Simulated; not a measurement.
# Zr2NbN3: what a guessed cell relaxes into, part 2 of 2

The task: take a trial cell of Zr2NbN3 to zero force and stress.

DFT PBE, scalar-relativistic, plane waves, PAW. The steps go on from the part before.

### 4 Full relaxation

The end of the coarse run is made exact in the group found at a tolerance of 0.06 Å and reduced to its primitive cell.

Input file input.yaml:

```yaml
crystal:
  lattice:
    - [4.1328659132, 0.0, 0.0]
    - [-2.0664329566, 3.5791668713, 0.0]
    - [0.0, 0.0, 8.2306366935]
  atoms:
    - { symbol: Zr, position: [0.0, 0.0, 0.349207761], spin: 0.54 }
    - { symbol: Zr, position: [0.0, 0.0, 0.650792239], spin: 0.54 }
    - { symbol: Nb, position: [0.0, 0.0, 0.0] }
    - { symbol: "N", position: [0.5, 0.0, 0.0] }
    - { symbol: "N", position: [0.0, 0.5, 0.0] }
    - { symbol: "N", position: [0.5, 0.5, 0.0] }
basis:
  ecutwfc: 420
kpoints:
  mp_grid: { grid: [12, 12, 6] }
hamiltonian:
  xc: pbe
scf:
  occupations: { method: gaussian, width: 0.1 }
output:
  forces: true
  stress: true
  eigenvalues: true
  populations: true
magnetization:
  spin_polarized: true
relax:
  adjacent_minimum: "off"
  f_tol: 0.01
  max_steps: 80
  cell: { stress_tol: 0.05 }
```

The run is started by

```sh
$ dft run input.yaml --threads 1 --pin off --max-ram 2560MiB --backend cpu --events-out ev --progress --plain --runs-dir out
```

The log of the run:

```text
Warning: RAYON_NUM_THREADS=1 ignored (pool sized by the plan → 1); use --threads N
Engine: dft, x86_64-unknown-linux-gnu
Pseudopotentials: kind: paw
Pseudopotential: Zr, paw, valence charge 12, recommended cutoff 420 eV (normal), Zr.paw
Pseudopotential: Nb, paw, valence charge 13, recommended cutoff 420 eV (normal), Nb.paw
Pseudopotential: N, paw, valence charge 5, recommended cutoff 420 eV (normal), N.paw
Functional definition: PBE
  parameter kappa = 0.804
  parameter beta = 0.06672455060314922
  exchange = pbe_x(kappa = kappa, mu = beta*pi^2/3)
  correlation = pbe_c(beta = beta)
Crystal: 6 atoms, lattice volume = 121.749 Å³
Basis set: ecut = 420 eV, 2343 PW (Γ), exchange–correlation on 60×60×120 points (8 copies of the dense FFT grid, shifted against one another)
Bands: 33, of which v1, the nominal top of the filled ones, is band 26 counted from 1 (25 counted from 0)
Symmetry: 24 space group operations
Space group: P6/mmm (ITA 191), of the structure as read, at distance tolerance 5.0e-5 Å
Magnetic group: BNS 191.233 (UNI 1463), of the structure as read, at distance tolerance 5.0e-5 Å
k-points: 76 of 864
Non-local potential: Zr, projectors of the file, l = 0: 3, l = 1: 2, l = 2: 2, l = 3: 2
Non-local potential: Nb, projectors of the file, l = 0: 3, l = 1: 2, l = 2: 2, l = 3: 1
Non-local potential: N, projectors of the file, l = 0: 2, l = 1: 2, l = 2: 1
PAW form: soft (Blöchl's): semilocal exchange-correlation on the pseudo side does not see the compensation charge
PAW one-centre angular grid: Zr, 590 points (default); XC on 64 Gauss nodes
PAW one-centre angular grid: Nb, 590 points (default); XC on 64 Gauss nodes
PAW one-centre angular grid: N, 110 points (default); XC on 64 Gauss nodes
Initial density: superposition of atomic densities (chi_scale 0.1, normalization cell, long waves 88 % of neutral atoms (reshape's long-wave potential 1.88 eV rms, cloud 2.46 Å wide))
Starting moments: Σ|m| = 1.08 μB on 2 of 6 sites
Initial wavefunctions: pseudopotential atomic-orbital guess
Functional: x = pbe(κ = 0.804, μ = 0.2195149727645171), c = pbe(β = 0.06672455060314922)
SCF iter   1: F=—  HF=-14067.819296 eV  |F-HF|=—  |Δ(HF+E_count)|=         —  Δρ=7.42e-2 (↑6.96e-2 ↓7.42e-2)  dr2=1.52e2  dr2_m=1.82e-2  M=0.633 μB ∫|m|=0.636 μB  β_m=0.30  ethr=3.10e-3  ⟨swp⟩=5.7  Hψ=20354  notcnv=0
Mixer restart at iter 1: flushing history
preconditioner: auto → Kerker (q_TF=auto, 2.368 Å⁻¹)  [metal: Δε(μ)=0.008 eV  Ē_g=5.635 eV  σ=0.100 eV  W_gap=0.04  n_scr=36 (ndim 8)  ℏωp=17.8 eV  f_vac=0.000  D(μ)=6.15/eV (n_scr^D=48)]
spin=Collinear: Kerker preconditioning applied to the charge; magnetization (m = ρ↑ − ρ↓) channel mixes plain (no charge-response kernel on spin).
SCF iter   2: F=—  HF=-14064.962068 eV  |F-HF|=—  |Δ(HF+E_count)|=    2.86e0  Δρ=3.72e-2 (↑3.46e-2 ↓3.72e-2)  dr2=3.39e1  dr2_m=9.39e-3  M=0.644 μB ∫|m|=0.658 μB  β_m=0.40  ethr=3.10e-3  ⟨swp⟩=3.0  Hψ=10214  notcnv=0  defer=188
SCF iter   3: F=—  HF=-14062.771056 eV  |F-HF|=—  |Δ(HF+E_count)|=    2.19e0  Δρ=1.59e-2 (↑1.59e-2 ↓1.59e-2)  dr2=4.18e0  dr2_m=3.81e-3  M=0.612 μB ∫|m|=0.650 μB  β_m=0.49  ethr=3.10e-3  ⟨swp⟩=3.4  Hψ=10246  notcnv=0  defer=207
SCF iter   4: F=—  HF=-14062.253253 eV  |F-HF|=—  |Δ(HF+E_count)|=   5.18e-1  Δρ=7.17e-3 (↑7.17e-3 ↓6.57e-3)  dr2=4.33e-1  dr2_m=1.53e-3  M=0.589 μB ∫|m|=0.641 μB  β_m=0.69  ethr=3.10e-3  ⟨swp⟩=2.3  Hψ=7646  notcnv=0  defer=192
SCF iter   5: F=—  HF=-14062.327483 eV  |F-HF|=—  |Δ(HF+E_count)|=   7.42e-2  Δρ=2.87e-3 (↑2.63e-3 ↓2.87e-3)  dr2=7.37e-2  dr2_m=4.29e-4  M=0.608 μB ∫|m|=0.668 μB  β_m=0.84  ethr=8.32e-4  ⟨swp⟩=2.3  Hψ=7427  notcnv=0  defer=192
SCF iter   6: F=—  HF=-14062.321587 eV  |F-HF|=—  |Δ(HF+E_count)|=         —  Δρ=2.37e-3 (↑2.37e-3 ↓2.13e-3)  dr2=7.32e-2  dr2_m=1.27e-3  M=0.739 μB ∫|m|=0.813 μB  β_m=0.84  ethr=1.42e-4  ⟨swp⟩=2.1  Hψ=7280  notcnv=0  defer=188
Mixer restart at iter 6: flushing history
SCF iter   7: F=—  HF=-14062.329077 eV  |F-HF|=—  |Δ(HF+E_count)|=   7.49e-3  Δρ=3.12e-3 (↑3.12e-3 ↓2.99e-3)  dr2=6.60e-2  dr2_m=1.03e-3  M=0.821 μB ∫|m|=0.905 μB  β_m=0.50  ethr=1.41e-4  ⟨swp⟩=2.4  Hψ=8306  notcnv=0  defer=153
SCF iter   8: F=—  HF=-14062.323122 eV  |F-HF|=—  |Δ(HF+E_count)|=   5.96e-3  Δρ=1.04e-3 (↑1.04e-3 ↓9.70e-4)  dr2=3.21e-3  dr2_m=8.64e-4  M=0.836 μB ∫|m|=0.922 μB  β_m=0.48  ethr=1.27e-4  ⟨swp⟩=1.9  Hψ=5785  notcnv=0  defer=151
SCF iter   9: F=—  HF=-14062.324143 eV  |F-HF|=—  |Δ(HF+E_count)|=   1.02e-3  Δρ=7.87e-4 (↑7.72e-4 ↓7.87e-4)  dr2=1.34e-3  dr2_m=5.13e-4  M=0.926 μB ∫|m|=1.027 μB  β_m=0.55  ethr=6.18e-6  ⟨swp⟩=2.0  Hψ=6318  notcnv=0  defer=151
SCF iter  10: F=—  HF=-14062.325064 eV  |F-HF|=—  |Δ(HF+E_count)|=   9.21e-4  Δρ=3.81e-4 (↑2.61e-4 ↓3.81e-4)  dr2=1.58e-4  dr2_m=9.86e-5  M=1.041 μB ∫|m|=1.162 μB  β_m=0.86  ethr=2.59e-6  ⟨swp⟩=2.0  Hψ=8457  notcnv=0  defer=151
SCF iter  11: F=—  HF=-14062.325311 eV  |F-HF|=—  |Δ(HF+E_count)|=   2.47e-4  Δρ=1.34e-4 (↑1.34e-4 ↓9.34e-5)  dr2=3.77e-5  dr2_m=1.17e-5  M=1.099 μB ∫|m|=1.232 μB  β_m=0.93  ethr=3.04e-7  ⟨swp⟩=2.4  Hψ=9154  notcnv=0  defer=151
SCF iter  12: F=—  HF=-14062.325330 eV  |F-HF|=—  |Δ(HF+E_count)|=   1.84e-5  Δρ=4.05e-5 (↑3.97e-5 ↓4.05e-5)  dr2=6.90e-6  dr2_m=1.15e-6  M=1.120 μB ∫|m|=1.257 μB  β_m=0.96  ethr=7.25e-8  ⟨swp⟩=2.6  Hψ=9502  notcnv=0  defer=151
SCF iter  13: F=—  HF=-14062.325336 eV  |F-HF|=—  |Δ(HF+E_count)|=   6.29e-6  Δρ=1.67e-5 (↑1.56e-5 ↓1.67e-5)  dr2=1.82e-7  dr2_m=2.64e-7  M=1.127 μB ∫|m|=1.266 μB  β_m=0.98  ethr=1.33e-8  ⟨swp⟩=2.2  Hψ=8081  notcnv=0  defer=151
SCF iter  14: F=—  HF=-14062.325336 eV  |F-HF|=—  |Δ(HF+E_count)|=   5.06e-7  Δρ=3.48e-6 (↑1.98e-6 ↓3.48e-6)  dr2=4.06e-8  dr2_m=2.77e-9  M=1.131 μB ∫|m|=1.270 μB  β_m=0.99  ethr=3.49e-10  ⟨swp⟩=3.0  Hψ=9641  notcnv=0  defer=151
SCF iter  15: F=—  HF=-14062.325336 eV  |F-HF|=—  |Δ(HF+E_count)|=   1.16e-8  Δρ=1.70e-6 (↑1.66e-6 ↓1.70e-6)  dr2=1.14e-9  dr2_m=2.92e-9  M=1.130 μB ∫|m|=1.269 μB  β_m=1.00  ethr=7.81e-11  ⟨swp⟩=2.1  Hψ=8537  notcnv=0  defer=151
SCF iter  16: F=—  HF=-14062.325336 eV  |F-HF|=—  |Δ(HF+E_count)|=   1.01e-8  Δρ=5.80e-7 (↑3.83e-7 ↓5.80e-7)  dr2=3.08e-9  dr2_m=5.54e-11  M=1.131 μB ∫|m|=1.270 μB  β_m=0.96  ethr=2.20e-12  ⟨swp⟩=3.0  Hψ=10027  notcnv=0  defer=151
iter 17 did not close the SCF: its close was put off until two iterations running show no level that it waits for move by more than its bar (scf_convergence_deferred on its scf_iter line)
SCF iter  17: F=-14062.325336 eV  HF=-14062.325336 eV  |F-HF|=8.19e-11  |Δ(HF+E_count)|=  1.60e-10  Δρ=1.64e-7 (↑1.53e-7 ↓1.64e-7)  dr2=1.60e-10  dr2_m=1.91e-11  M=1.131 μB ∫|m|=1.270 μB  β_m=0.98  ethr=2.20e-12  ⟨swp⟩=6.8  Hψ=17259  notcnv=0
iter 18 did not close the SCF: its close was put off until two iterations running show no level that it waits for move by more than its bar (scf_convergence_deferred on its scf_iter line)
SCF iter  18: F=-14062.325336 eV  HF=-14062.325336 eV  |F-HF|=2.36e-11  |Δ(HF+E_count)|=  6.91e-11  Δρ=9.20e-8 (↑2.45e-8 ↓9.20e-8)  dr2=2.64e-11  dr2_m=2.83e-12  M=1.131 μB ∫|m|=1.270 μB  β_m=0.99  ethr=1.00e-12  ⟨swp⟩=1.0  Hψ=11310  notcnv=0
SCF iter  19: F=-14062.325336 eV  HF=-14062.325336 eV  |F-HF|=3.64e-12  |Δ(HF+E_count)|=  7.28e-12  Δρ=4.38e-8 (↑4.38e-8 ↓1.22e-8)  dr2=8.93e-12  dr2_m=4.80e-13  M=1.131 μB ∫|m|=1.270 μB  ethr=1.00e-12  ⟨swp⟩=1.0  Hψ=10642  notcnv=0
SCF 1 converged in 19 iterations: F = -14062.325336 eV  dr2 = 8.93e-12
relax step   1: F+E_penalty+E_count = -14062.32533638 eV  Δ(F+E_penalty+E_count) = +0.000e0 eV  max|allowed force component| = 2.181e-1 eV/Å  Δτ_max = 0.0000 Å  P = -0.825 GPa  Ω = 121.749 Å³  (19 SCF iters, dr2 threshold 1.00e-7 eV, accepted)
[... from here on, the SCF cycles and remarks between the steps are left out ...]
relax step   2: F+E_penalty+E_count = -14062.36738131 eV  Δ(F+E_penalty+E_count) = -4.204e-2 eV  max|allowed force component| = 4.794e-1 eV/Å  Δτ_max = 0.0226 Å  P = +1.502 GPa  Ω = 117.196 Å³  energy of the carried Pulay correction = +6.331e-3 eV  (14 SCF iters, dr2 threshold 6.00e-7 eV, accepted)
relax step   3: F+E_penalty+E_count = -14062.40437615 eV  Δ(F+E_penalty+E_count) = -3.699e-2 eV  max|allowed force component| = 4.894e-3 eV/Å  Δτ_max = 0.0555 Å  P = +0.651 GPa  Ω = 118.053 Å³  energy of the carried Pulay correction = +5.121e-3 eV  (9 SCF iters, dr2 threshold 6.00e-7 eV, accepted)
relax step   4: F+E_penalty+E_count = -14062.40490448 eV  Δ(F+E_penalty+E_count) = -5.283e-4 eV  max|allowed force component| = 1.498e-3 eV/Å  Δτ_max = 0.0011 Å  P = -0.015 GPa  Ω = 118.786 Å³  energy of the carried Pulay correction = +4.094e-3 eV  (9 SCF iters, dr2 threshold 6.00e-7 eV, accepted)
relax step   5: F+E_penalty+E_count = -14062.40184466 eV  Δ(F+E_penalty+E_count) = +3.060e-3 eV  max|allowed force component| = 3.598e-3 eV/Å  Δτ_max = 0.0000 Å  P = -0.057 GPa  Ω = 118.786 Å³  stress off target by 1.08e-1 GPa  SCF on the basis re-selected at this cell (its energy is not comparable with the rows above)  (9 SCF iters)
relax step   6: F+E_penalty+E_count = -14062.40205867 eV  Δ(F+E_penalty+E_count) = -2.140e-4 eV  max|allowed force component| = 1.052e-2 eV/Å  Δτ_max = 0.0004 Å  P = +0.015 GPa  Ω = 118.654 Å³  energy of the carried Pulay correction = +2.048e-4 eV  (9 SCF iters, dr2 threshold 2.93e-8 eV, accepted)
relax step   7: F+E_penalty+E_count = -14062.40197533 eV  Δ(F+E_penalty+E_count) = +8.334e-5 eV  max|allowed force component| = 8.424e-3 eV/Å  Δτ_max = 0.0007 Å  P = -0.015 GPa  Ω = 118.714 Å³  energy of the carried Pulay correction = +1.067e-4 eV  (9 SCF iters, dr2 threshold 2.24e-8 eV, accepted)
relax step   8: F+E_penalty+E_count = -14062.40201977 eV  Δ(F+E_penalty+E_count) = -4.443e-5 eV  max|allowed force component| = 1.892e-4 eV/Å  Δτ_max = 0.0004 Å  P = -0.000 GPa  Ω = 118.691 Å³  energy of the carried Pulay correction = +1.433e-4 eV  (8 SCF iters, dr2 threshold 6.68e-9 eV, accepted)
relax step   9: F+E_penalty+E_count = -14062.40186080 eV  Δ(F+E_penalty+E_count) = +1.590e-4 eV  max|allowed force component| = 5.185e-5 eV/Å  Δτ_max = 0.0000 Å  P = -0.001 GPa  Ω = 118.691 Å³  stress off target by 3.76e-3 GPa  SCF on the basis re-selected at this cell (its energy is not comparable with the rows above)  (5 SCF iters)
basis re-selected at this cell: Δ(F+E_penalty+E_count) = +1.590e-4 eV, ΔP = -0.001 GPa vs the last step (what re-selecting the basis moved, of the pressure what is left beyond the Pulay correction that the steps carried, after the strain that the cell walked since its last selection, with what the two solves' SCF thresholds leave and, on support functions, any second-order correction that the steps lacked; it is no measure of the basis error at this ecutwfc). This SCF's stress stands 3.76e-3 GPa from its target on what of the cell is left free (relax.cell.stress_tol is 5.00e-2 GPa) and its largest allowed force component is 5.19e-5 eV/Å (relax.f_tol is 1.00e-2 eV/Å): within both
SCF converged after 5 iterations
Magnetization: 0.0000 μB (26.0000 up, 26.0000 down)
Absolute magnetization: 0.0000 μB (∫|ρ↑−ρ↓|, with the PAW one-centre terms)
Spin contamination: 0.0000 ħ² per cell (⟨S²⟩ above its minimum at these occupations)
Per-site moments (μB) at R_I (Å): [(1.7123965050721298e-6, 0.9573512132124028), (1.71239650506558e-6, 0.9573512132124028), (-5.006296007237047e-7, 0.8586416345506158), (5.549161598129599e-7, 0.8586416345506158), (5.549161597163146e-7, 0.8586416345506158), (5.549161597710001e-7, 0.8586416345506158)]
Free energy (F): -14062.401861 eV
Harris-Foulkes:  -14062.401861 eV  (|F-HF|=1.82e-12)
Internal energy: -14062.374201 eV  (E = F + TS)
E sigma→0 (E₀):  -14062.388031 eV
Entropy (-TS):   -0.027660 eV (-4.610 meV/atom)
Fermi energy:    8.930050 eV
--- Per-component energies (eV) ---
  E_band       = -492.283205
  E_kinetic    = 1437.615532
  E_local      = -4360.966156  (includes V_loc(G=0)·N_el)
  E_nonlocal   = 423.772380
  E_hartree    = 1572.649632
  E_xc         = -672.326093
  E_vxc        = -814.910774  (∫ρ·V_xc dr)
  E_paw        = -9360.996225  (= ΣΔE_a)
  E_vpaw       = -323.093741  (= ΣTr[D̂ρ^β])
  E_aug_tail   = 0.000314  (compensation charges beyond the density's cutoff)
  E_ewald      = -3102.123587
  E_smearing   = -0.027660  (= −TS)
  E_closure    = -0.000000  (closes the sum)
  Σ components = -14062.401861   (vs F -14062.401861, Δ=0.00e0)
--- Forces (eV/Å), atoms counted from 1 ---
  atom   1  Zr     0.00000000     0.00000000     0.00005185
  atom   2  Zr     0.00000000     0.00000000    -0.00005185
  atom   3  Nb     0.00000000     0.00000000     0.00000000
  atom   4  N     -0.00000000     0.00000000     0.00000000
  atom   5  N      0.00000000    -0.00000000     0.00000000
  atom   6  N     -0.00000000     0.00000000     0.00000000
  max |Σ_I F_I| component: 1.16e-18 eV/Å
--- Stress (GPa, compression-positive) ---
       -0.000367       0.000000       0.000000
       -0.000000      -0.000367       0.000000
        0.000000       0.000000      -0.003756
  P = ⅓ Tr σ = -0.0015 GPa (-0.015 kbar)
--- Band table (eV; the first three rows and the last of 152) ---
  k-point 0 ↑: bands = ["-45.7985", "-40.4382", "-39.8424", "-22.0583", "-22.0583", "-22.0179", "-19.5185", "-18.4566", "-18.4566", "-18.0277", "-18.0277", "-16.6726", "-8.1793", "-3.3177", "-3.3177", "1.9358", "4.0836", "5.3084", "5.3084", "5.5972", "6.7951", "8.4342", "8.4342", "8.7235", "8.7235", "8.9858", "8.9858", "9.1457", "9.2843", "9.2843", "10.4032", "10.9100", "10.9100"]
[... 3 lines left out ...]
--- Relaxed structure (7 steps of the walk, 7 accepted, 2 SCFs on fresh bases) ---
  F+E_penalty+E_count = -14062.40186080 eV   max|allowed force component| = 5.185e-5 eV/Å   (the final SCF, on the basis selected at the relaxed cell)
  cell:  # Å, volume = 118.6907 Å³
    - [4.163110955396925, -2.1329230514408565e-34, 0.0]
    - [-2.0815554776984624, 3.6053598461470417, 0.0]
    - [0.0, 0.0, 7.907699103436527]
  atoms:
    - { symbol: Zr, position: [-2.4753675174599005e-36, 4.1104439614139603e-36, 0.35325368380791927] }
    - { symbol: Zr, position: [5.091586138779439e-36, 1.9244351273892635e-35, 0.6467463161920809] }
    - { symbol: Nb, position: [-1.6328716633414158e-35, -4.689642883249565e-35, 1.4050946000704695e-19] }
    - { symbol: N, position: [0.5, 2.9894137901192468e-36, 1.4050946000704695e-19] }
    - { symbol: N, position: [0.0, 0.5, 1.4050946000704695e-19] }
    - { symbol: N, position: [0.5, 0.5, 1.4050946000704695e-19] }
--- Löwdin populations: 6 sites ---
  site symbol       q [e]    m [muB]
     0     Zr     11.6499     0.0000
     1     Zr     11.6499     0.0000
     2     Nb     12.3975    -0.0000
     3      N      5.3528     0.0000
     4      N      5.3528     0.0000
     5      N      5.3528     0.0000
  spilling = 0.004702 (of n_electrons = 52.000000)
```

It took 10 min on 1 thread of Intel Xeon Platinum 8175M at 2.50GHz (Skylake/Cascade Lake), shared host; peak memory 0.84 GiB.

Step by step:

```
step  E - E(step 1) (eV/cell)  largest force component (eV/Å)  pressure (GPa)  volume (Å³)
   1                   0.0000                          0.2181           -0.82       121.75
   2                  -0.0420                          0.4794            1.50       117.20
   3                  -0.0790                          0.0049            0.65       118.05
   4                  -0.0796                          0.0015           -0.02       118.79
   5                  -0.0765                          0.0036           -0.06       118.79
   6                  -0.0767                          0.0105            0.02       118.65
   7                  -0.0766                          0.0084           -0.01       118.71
   8                  -0.0767                          0.0002            0.00       118.69
   9                  -0.0765                          0.0001            0.00       118.69
```

Step 1 is the start. Steps 5, 9 each repeat the geometry before them on a plane-wave basis chosen anew, so the energy can jump there without any move.

|  | before | after | change |
| --- | --- | --- | --- |
| a (Å) | 4.133 | 4.163 | +0.7 % |
| b (Å) | 4.133 | 4.163 | +0.7 % |
| c (Å) | 8.231 | 7.908 | -3.9 % |
| volume (Å³/atom) | 20.29 | 19.78 | -2.5 % |
| shortest distance (Å) | 2.066 | 2.082 | +0.7 % |
| space group (0.01 Å) | P6/mmm | P6/mmm | same |

Forces and stress were held to the start's 24 operations: a distortion of lower symmetry was not tested.

Per atom:

```
atom  Löwdin electrons
 Zr1             11.65
 Zr2             11.65
 Nb3             12.40
  N4              5.35
  N5              5.35
  N6              5.35
```

The Löwdin counts miss 0.25 of the 52 electrons, which the atomic orbitals do not span, so they are no charges.

### 5 Changed: mp_grid.shift [0.5, 0.5, 0.5], occupations.method tetrahedron_uncorrected, scf.algorithm density_mixing, width left out

Input file input.yaml:

```yaml
crystal:
  lattice:
    - [4.1631109554, 0.0, 0.0]
    - [-2.0815554777, 3.6053598461, 0.0]
    - [0.0, 0.0, 7.9076991034]
  atoms:
    - { symbol: Zr, position: [0.0, 0.0, 0.3532536838], spin: 0.54 }
    - { symbol: Zr, position: [0.0, 0.0, 0.6467463162], spin: 0.54 }
    - { symbol: Nb, position: [0.0, 0.0, 0.0] }
    - { symbol: "N", position: [0.5, 0.0, 0.0] }
    - { symbol: "N", position: [0.0, 0.5, 0.0] }
    - { symbol: "N", position: [0.5, 0.5, 0.0] }
basis:
  ecutwfc: 420
kpoints:
  mp_grid: { grid: [12, 12, 6], shift: [0.5, 0.5, 0.5] }
hamiltonian:
  xc: pbe
scf:
  occupations: { method: tetrahedron_uncorrected }
  algorithm: density_mixing
output:
  forces: true
  eigenvalues: true
  stress: true
magnetization:
  spin_polarized: true
```

The run is started by

```sh
$ dft run input.yaml --threads 1 --pin off --max-ram 2560MiB --backend cpu --events-out ev --progress --plain --runs-dir out
```

The log of the run (excerpt; [...] marks lines left out):

```text
Warning: crystal.symmetry: narrowed to the stabiliser of the k-point mesh — unitary ops 24 → 8; excluded 16 operations that carry a point of the 12×12×6 mesh (shift [0.5, 0.5, 0.5]) off the mesh (the run samples exactly the mesh kpoints.mp_grid names, as under crystal.symmetry.detect: [...]
Warning: RAYON_NUM_THREADS=1 ignored (pool sized by the plan → 1); use --threads N
[...]
[... 5 set-up lines as earlier in the session ...]
[...]
Crystal: 6 atoms, lattice volume = 118.691 Å³
Basis set: ecut = 420 eV, 2301 PW (Γ), exchange–correlation on 60×60×108 points (8 copies of the dense FFT grid, shifted against one another)
Bands: 33, of which v1, the nominal top of the filled ones, is band 26 counted from 1 (25 counted from 0)
Symmetry: 8 space group operations
k-points: 126 of 864
[...]
Starting moments: Σ|m| = 1.08 μB on 2 of 6 sites
[...]
WARN: the starting moments were not kept: the SCF closed with an absolute magnetisation of 5.1e-5 μB, where they sum to 1.08 μB in size (2 sites). That is at most 0.1 of that sum. Measured as dr2_m measures the in/out step, that magnetisation stands 2.1e-10 eV from none, at or under the [...]
SCF converged after 21 iterations
Magnetization: -0.0000 μB (26.0000 up, 26.0000 down)
Absolute magnetization: 0.0001 μB (∫|ρ↑−ρ↓|, with the PAW one-centre terms)
Spin contamination: 0.0000 ħ² per cell (⟨S²⟩ above its minimum at these occupations)
Per-site moments (μB) at R_I (Å): [(-6.349889877822834e-6, 0.9573512132596442), (-6.34988987784027e-6, 0.9573512132596442), (1.4841392707098833e-6, 0.8586416345453312), (-1.1741194545951628e-7, 0.8586416345453312), (-1.1741194554598449e-7, 0.8586416345453312), (-9.569280584482e-6, [...]
Free energy (F): -14062.360896 eV
[...]
E sigma→0 (E₀):  -14062.360896 eV
Entropy (-TS):   -0.000077 eV (-0.013 meV/atom)
Fermi energy:    8.939572 eV
[...]
--- Forces (eV/Å), atoms counted from 1 ---
  atom   1  Zr     0.00000000     0.00000000     0.02817833
  atom   2  Zr     0.00000000     0.00000000    -0.02817833
  atom   3  Nb     0.00000000     0.00000000     0.00000000
  atom   4  N      0.00000000    -0.00000000     0.00000000
  atom   5  N      0.00000000    -0.00000000     0.00000000
  atom   6  N     -0.00000000     0.00000000     0.00000000
[...]
--- Stress (GPa, compression-positive) ---
       -0.013930       0.094437       0.000000
        0.094437       0.095117       0.000000
        0.000000       0.000000      -0.176102
  P = ⅓ Tr σ = -0.0316 GPa (-0.316 kbar)
--- Band table (eV; the first three rows and the last of 252) ---
[...]
```

It took 2.8 min on 1 thread of Intel Xeon Platinum 8175M at 2.50GHz (Skylake/Cascade Lake), shared host; peak memory 0.95 GiB.

| run | ending | energy change | pressure (GPa) | gap (eV) | force (eV/Å) | cycles | time |
| --- | --- | --- | --- | --- | --- | --- | --- |
| step 4 | converged | 0 | 0.0 | 0.00 | 0.00 | - | 10 min |
| variant | converged | +4.5 meV/atom (σ→0) | 0.0 | 0.00 | 0.03 | 21 | 2.8 min |

Changing the k-point mesh, smearing and solver moves the energy by +4.5 meV/atom (σ→0 values), and the largest force goes from 0.00 to 0.03 eV/Å. More than one kind of setting changed, and this run alone doesn't tell their shares apart.

### 6 Results

What follows sums up all 2 parts. Changes of volume or cell count from the first structure of part 1.

| quantity | value |
| --- | --- |
| symmetry at the end (tolerance 0.05 Å) | space group P6/mmm (No. 191) |
| conventional cell | a = 4.163 Å, b = 4.163 Å, c = 7.908 Å, α = 90.00°, β = 90.00°, γ = 120.00° |
| volume | 19.78 Å³/atom |
| energy over the elements (uncorrected; H, N, O, F and Cl as molecules) | +1.60 eV/atom |
| gap on the mesh | none (metal) |

What this shows: The space group P6/mmm (No. 191) is kept, and the volume per atom grows by 48.7 % from the first guess. The formation energy is positive, so the separate elements lie lower. No finished test with a distortion of lower symmetry is shown, so the end may be a saddle point. Other magnetic orders were not searched.
